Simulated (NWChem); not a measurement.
Molecule: C₃H₅F; SMILES C=C(C)F

```xyz
9

C     -1.0573    -0.9682     0.0000
C     -0.0595    -0.0885     0.0000
C     -0.1394     1.3950     0.0000
F      1.2087    -0.5229     0.0000
H     -2.0920    -0.6266     0.0000
H     -0.8522    -2.0397     0.0000
H      0.3715     1.8036     0.8865
H     -1.1817     1.7369     0.0000
H      0.3715     1.8036    -0.8865
```
Atoms are numbered in this order, from 1.

All runs: NWChem. Geometry optimised at PBE0/def2-SVP; all other runs use it. 

```
quantity                                                                level  value
-------------------------------------------------------  --------------------  -----
isotropic polarisability (bohr³), static                      B3LYP/def2-SVPD   40.2
vertical, lowest state with f > 0.02, singlet (eV)       B3LYP/def2-SVPD, TDA   7.62
cavity-dispersion-structure term (kcal/mol) in n-hexane    PBE0/def2-SVP, SMD   -0.6
vertical ionisation energy, ΔSCF (eV)                          B3LYP/def2-SVP   9.67
dipole (D)                                                      PBE0/def2-SVP   1.49
highest harmonic frequency (cm⁻¹)                               PBE0/def2-SVP   3310
```
